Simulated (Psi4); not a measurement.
# C2H6Se (dimethyl selenide) at M06-L/cc-pVDZ, part 2 of 2

Psi4 1.11. Earlier steps stand in the parts before.

## (3) The distorted shape, same level

File input.json:

```json
{
 "schema_name": "qcschema_input",
 "schema_version": 1,
 "molecule": {
  "schema_name": "qcschema_molecule",
  "schema_version": 2,
  "symbols": ["C", "Se", "C", "H", "H", "H", "H", "H", "H"],
  "geometry": [-1.22245816, 0.61977537, -1.35309304, 2.04960262, 0.4332594, 0.29059075, 1.08319668, -1.91472531, 2.93545143, -1.78597449, -1.23631363, -2.04322102, -0.92483197, 2.54980746, -3.74543718, -2.63710714, 1.36111493, -0.05371735, -0.39815963, -1.10100924, 4.11161697, 0.45183919, -3.69617013, 2.11852283, 2.75711609, -2.24996273, 4.08610567],
  "molecular_charge": 0,
  "molecular_multiplicity": 1,
  "fix_symmetry": "c1",
  "fix_com": true,
  "fix_orientation": true
 },
 "driver": "gradient",
 "model": {
  "method": "m06-l",
  "basis": "cc-pVDZ"
 },
 "keywords": {
  "puream": true,
  "e_convergence": 1e-09,
  "d_convergence": 1e-08,
  "scf_type": "pk",
  "dft_radial_points": 99,
  "dft_spherical_points": 590
 }
}
```

Command:

```sh
$ psi4 --qcschema input.json -n 1 --memory 1600MB
```

stdout:

```text
Psi4 1.11 release

gradient() will perform analytic gradient computation.

   => Loading Basis Set <=

    Name: CC-PVDZ
    Role: ORBITAL
    Keyword: BASIS

         ---------------------------------------------------------
                                   SCF
                              RKS Reference
                        1 Threads,   1525 MiB Core
         ---------------------------------------------------------

  ==> Geometry <==

    Molecular point group: c1
    Full point group: C1

    Geometry (in Bohr), charge = 0, multiplicity = 1:

       Center              X                  Y                   Z               Mass
    ------------   -----------------  -----------------  -----------------  -----------------
         C           -1.222458160000     0.619775370000    -1.353093040000    12.000000000000
         SE           2.049602620000     0.433259400000     0.290590750000    79.916521800000
         C            1.083196680000    -1.914725310000     2.935451430000    12.000000000000
         H           -1.785974490000    -1.236313630000    -2.043221020000     1.007825032230
         H           -0.924831970000     2.549807460000    -3.745437180000     1.007825032230
         H           -2.637107140000     1.361114930000    -0.053717350000     1.007825032230
         H           -0.398159630000    -1.101009240000     4.111616970000     1.007825032230
         H            0.451839190000    -3.696170130000     2.118522830000     1.007825032230
         H            2.757116090000    -2.249962730000     4.086105670000     1.007825032230

  Running in c1 symmetry.

  Rotational constants: A =      0.27104  B =      0.13122  C =      0.09151 [cm^-1]
  Rotational constants: A =   8125.60925  B =   3933.78943  C =   2743.46801 [MHz]
  Nuclear repulsion =  184.855823338931515

  Charge       = 0
  Multiplicity = 1
  Electrons    = 52
  Nalpha       = 26
  Nbeta        = 26

  ==> Algorithm <==

  SCF Algorithm Type is PK.
  DIIS enabled.
  MOM disabled.
  Fractional occupation disabled.
  Guess Type is SAD.
  Energy threshold   = 1.00e-09
  Density threshold  = 1.00e-08
  Integral threshold = 1.00e-12

  ==> Primary Basis <==

  Basis Set: CC-PVDZ
    Blend: CC-PVDZ
    Number of shells: 41
    Number of basis functions: 85
    Number of Cartesian functions: 89
    Spherical Harmonics?: true
    Max angular momentum: 2

  ==> DFT Potential <==

   => LibXC <=

    Version 7.1.2

   => Composite Functional: M06-L <=

    M06-L Meta-GGA XC Functional

    Deriv               =              1
    GGA                 =           TRUE
    Meta                =           TRUE

    Exchange Hybrid     =          FALSE
    MP2 Hybrid          =          FALSE

   => Exchange Functionals <=

    1.0000   XC_MGGA_X_M06_L

   => Correlation Functionals <=

    1.0000   XC_MGGA_C_M06_L

   => LibXC Density Thresholds  <==

    XC_MGGA_C_M06_L:  1.00E-12
    XC_MGGA_X_M06_L:  1.00E-15

   => Molecular Quadrature <=

    Radial Scheme          =       TREUTLER
    Pruning Scheme         =           NONE
    Nuclear Scheme         =       TREUTLER

    Blocking Scheme        =         OCTREE
    BS radius alpha        =              1
    Pruning alpha          =              1
    Radial Points          =             99
    Spherical Points       =            590
    Total Points           =         495672
    Total Blocks           =           3554
    Max Points             =            256
    Max Functions          =             85
    Weights Tolerance      =       1.00E-15

  ==> Integral Setup <==

  Using in-core PK algorithm.
   Calculation information:
      Number of atoms:                   9
      Number of AO shells:              41
      Number of primitives:            164
      Number of atomic orbitals:        89
      Number of basis functions:        85

      Integral cutoff                 1.00e-12
      Number of threads:                 1

  Performing in-core PK
  Using 13362680 doubles for integral storage.
  We computed 363988 shell quartets total.
  Whereas there are 371091 unique shell quartets.

  ==> DiskJK: Disk-Based J/K Matrices <==

    J tasked:                  Yes
    K tasked:                   No
    wK tasked:                  No
    Memory [MiB]:              398
    Schwarz Cutoff:          1E-12

  Cached 25.0% of DFT collocation blocks in 0.672 [GiB].

  Minimum eigenvalue in the overlap matrix is 1.0539025582E-02.
  Reciprocal condition number of the overlap matrix is 2.1363587518E-03.
    Using symmetric orthogonalization.

  ==> Pre-Iterations <==

  SCF Guess: Superposition of Atomic Densities via on-the-fly atomic UHF (no occupation information).

   -------------------------
    Irrep   Nso     Nmo
   -------------------------
     A         85      85
   -------------------------
    Total      85      85
   -------------------------

  ==> Iterations <==

                        Total Energy        Delta E     RMS |[F,P]|

   @RKS iter SAD: -2478.24054654590964   -2.47824e+03   0.00000e+00
   @RKS iter   1: -2480.64663941392928   -2.40609e+00   1.24916e-02 DIIS/ADIIS
   @RKS iter   2: -2480.36918274910022    2.77457e-01   1.35584e-02 DIIS/ADIIS
   @RKS iter   3: -2481.11451505570994   -7.45332e-01   3.59823e-03 DIIS/ADIIS
   @RKS iter   4: -2481.16657048537763   -5.20554e-02   1.08547e-03 DIIS/ADIIS
   @RKS iter   5: -2481.17098263290745   -4.41215e-03   4.50297e-04 DIIS/ADIIS
   @RKS iter   6: -2481.17176000916106   -7.77376e-04   1.65476e-04 DIIS/ADIIS
   @RKS iter   7: -2481.17187955611917   -1.19547e-04   3.05583e-05 DIIS
   @RKS iter   8: -2481.17188350601691   -3.94990e-06   7.69960e-06 DIIS
   @RKS iter   9: -2481.17188383022312   -3.24206e-07   1.14853e-06 DIIS
   @RKS iter  10: -2481.17188383662688   -6.40375e-09   2.92136e-07 DIIS
   @RKS iter  11: -2481.17188383709481   -4.67935e-10   7.51355e-08 DIIS
   @RKS iter  12: -2481.17188383712892   -3.41061e-11   1.73822e-08 DIIS
   @RKS iter  13: -2481.17188383713119   -2.27374e-12   3.05856e-09 DIIS
  Energy and wave function converged.

  ==> Post-Iterations <==

   Electrons on quadrature grid:
      Ntotal   =   52.0000009318 ; deviation = 9.318e-07

    Orbital Energies [Eh]
    ---------------------

    Doubly Occupied:

       1A   -453.222268     2A    -57.998282     3A    -51.945324
       4A    -51.944174     5A    -51.941245     6A    -10.111060
       7A    -10.077269     8A     -7.829520     9A     -5.722007
      10A     -5.717303    11A     -5.705095    12A     -2.032631
      13A     -2.032233    14A     -2.023004    15A     -2.019356
      16A     -2.016972    17A     -0.729340    18A     -0.654254
      19A     -0.548944    20A     -0.398074    21A     -0.391397
      22A     -0.375734    23A     -0.356679    24A     -0.296114
      25A     -0.276936    26A     -0.183446

    Virtual:

      27A     -0.039974    28A      0.009924    29A      0.049096
      30A      0.078112    31A      0.115068    32A      0.115316
      33A      0.141535    34A      0.141749    35A      0.356226
      36A      0.384178    37A      0.400764    38A      0.408889
      39A      0.413920    40A      0.429782    41A      0.474058
      42A      0.480490    43A      0.514921    44A      0.534476
      45A      0.568839    46A      0.603759    47A      0.606392
      48A      0.613851    49A      0.625504    50A      0.642141
      51A      0.643892    52A      0.671692    53A      0.724340
      54A      0.844106    55A      0.902059    56A      1.001858
      57A      1.016552    58A      1.060578    59A      1.070067
      60A      1.136245    61A      1.183038    62A      1.335618
      63A      1.354249    64A      1.389447    65A      1.515270
      66A      1.585168    67A      1.591555    68A      1.594184
      69A      1.617230    70A      1.661630    71A      1.687806
      72A      1.708670    73A      1.737053    74A      1.867487
      75A      1.913238    76A      1.953911    77A      2.043167
      78A      2.130994    79A      2.160693    80A      2.186797
      81A      2.442341    82A      2.447437    83A      2.466030
      84A      2.476719    85A      2.497277

    Final Occupation by Irrep:
              A
    DOCC [    26 ]
    NA   [    26 ]
    NB   [    26 ]

  @RKS Final Energy: -2481.17188383713119

   => Energetics <=

    Nuclear Repulsion Energy =            184.8558233389315149
    One-Electron Energy =               -3817.4060665987394714
    Two-Electron Energy =                1251.4109949052437969
    DFT Exchange-Correlation Energy =    -100.0326354825669171
    Empirical Dispersion Energy =           0.0000000000000000
    VV10 Nonlocal Energy =                  0.0000000000000000
    Total Energy =                      -2481.1718838371311904

Computation Completed

Properties will be evaluated at   0.000000,   0.000000,   0.000000 [a0]

Properties computed using the SCF density matrix

 Multipole Moments:

 ------------------------------------------------------------------------------------
     Multipole            Electronic (a.u.)      Nuclear  (a.u.)        Total (a.u.)
 ------------------------------------------------------------------------------------

 L = 1.  Multiply by 2.5417464519 to convert [e a0] to [Debye]
 Dipole X            :        -66.7268808           66.3138023           -0.4130785
 Dipole Y            :         -2.9213277            2.5885866           -0.3327411
 Dipole Z            :        -23.5912579           23.8481058            0.2568479
 Magnitude           :                                                    0.5893397

 ------------------------------------------------------------------------------------

	total time  =         37 seconds =       0.62 minutes

         ------------------------------------------------------------
                                   SCF GRAD
         ------------------------------------------------------------

  ==> Geometry <==

    Molecular point group: c1
    Full point group: C1

    Geometry (in Bohr), charge = 0, multiplicity = 1:

       Center              X                  Y                   Z               Mass
    ------------   -----------------  -----------------  -----------------  -----------------
         C           -1.222458160000     0.619775370000    -1.353093040000    12.000000000000
         SE           2.049602620000     0.433259400000     0.290590750000    79.916521800000
         C            1.083196680000    -1.914725310000     2.935451430000    12.000000000000
         H           -1.785974490000    -1.236313630000    -2.043221020000     1.007825032230
         H           -0.924831970000     2.549807460000    -3.745437180000     1.007825032230
         H           -2.637107140000     1.361114930000    -0.053717350000     1.007825032230
         H           -0.398159630000    -1.101009240000     4.111616970000     1.007825032230
         H            0.451839190000    -3.696170130000     2.118522830000     1.007825032230
         H            2.757116090000    -2.249962730000     4.086105670000     1.007825032230

  Nuclear repulsion =  184.855823338931515

  ==> Basis Set <==

  Basis Set: CC-PVDZ
    Blend: CC-PVDZ
    Number of shells: 41
    Number of basis functions: 85
    Number of Cartesian functions: 89
    Spherical Harmonics?: true
    Max angular momentum: 2

  ==> DirectJKGrad: Integral-Direct SCF Gradients <==

    Gradient:                    1
    J tasked:                  Yes
    K tasked:                   No
    wK tasked:                  No
    Integrals threads:           1
    Schwarz Cutoff:          1E-12

  ==> DFT Potential <==

   => LibXC <=

    Version 7.1.2

   => Composite Functional: M06-L <=

    M06-L Meta-GGA XC Functional

    Deriv               =              1
    GGA                 =           TRUE
    Meta                =           TRUE

    Exchange Hybrid     =          FALSE
    MP2 Hybrid          =          FALSE

   => Exchange Functionals <=

    1.0000   XC_MGGA_X_M06_L

   => Correlation Functionals <=

    1.0000   XC_MGGA_C_M06_L

   => LibXC Density Thresholds  <==

    XC_MGGA_C_M06_L:  1.00E-12
    XC_MGGA_X_M06_L:  1.00E-15

   => Molecular Quadrature <=

    Radial Scheme          =       TREUTLER
    Pruning Scheme         =           NONE
    Nuclear Scheme         =       TREUTLER

    Blocking Scheme        =         OCTREE
    BS radius alpha        =              1
    Pruning alpha          =              1
    Radial Points          =             99
    Spherical Points       =            590
    Total Points           =         495672
    Total Blocks           =           3554
    Max Points             =            256
    Max Functions          =             85
    Weights Tolerance      =       1.00E-15

  -Total Gradient:
     Atom            X                  Y                   Z
    ------   -----------------  -----------------  -----------------
       1       -0.016915862144    -0.048484109106     0.055995694813
       2       -0.005705756563    -0.005952695960     0.005351677442
       3        0.001849217395    -0.002809815505     0.004367580214
       4        0.002524669303     0.002363500399     0.009777774486
       5        0.010454572289     0.057983308317    -0.071225748134
       6        0.006007771445    -0.008279140852     0.001645413139
       7        0.003895928176    -0.001005203857    -0.004041868893
       8        0.001814941672     0.005370097340     0.000851972113
       9       -0.003907815532     0.000801973570    -0.002699875948

	total time  =         20 seconds =       0.33 minutes

    Psi4 run time: 0:00:57.35
```

Wall time 59 s (1 thread of Intel Xeon 6975P-C (Granite Rapids), shared host); peak memory 1.2 GiB.

## (4) Outcome

What follows sums up all 2 parts.

Level: M06-L/cc-pVDZ.

```
                                                         quantity           value
                                        first shape: total energy  -2481.24711 Eh
                                       first shape: dipole moment          1.35 D
                                         first shape: HOMO energy        -4.91 eV
                                         first shape: LUMO energy         0.30 eV
                                       first shape: HOMO–LUMO gap         5.21 eV
                            first shape: largest force on an atom      0.287 eV/Å
                                    distorted shape: total energy  -2481.17188 Eh
                                   distorted shape: dipole moment          1.50 D
                                     distorted shape: HOMO energy        -4.99 eV
                                     distorted shape: LUMO energy        -1.09 eV
                                   distorted shape: HOMO–LUMO gap         3.90 eV
                        distorted shape: largest force on an atom      4.753 eV/Å
energy change with the C1–H5 bond stretched from 1.089 to 1.634 Å        2.047 eV
```

In words: One bond (distorted shape) is far stretched, which a spin-restricted single reference describes badly; a broken-symmetry solution may lie lower. With the C1–H5 bond stretched from 1.089 to 1.634 Å the energy rises by 2.05 eV (198 kJ/mol). The first shape isn't relaxed at this level, so the change isn't measured from a minimum. A restricted reference can't describe the breaking bond well at this length. The largest force (first shape) is 0.29 eV/Å: the shape isn't a stationary point for this species at this level.
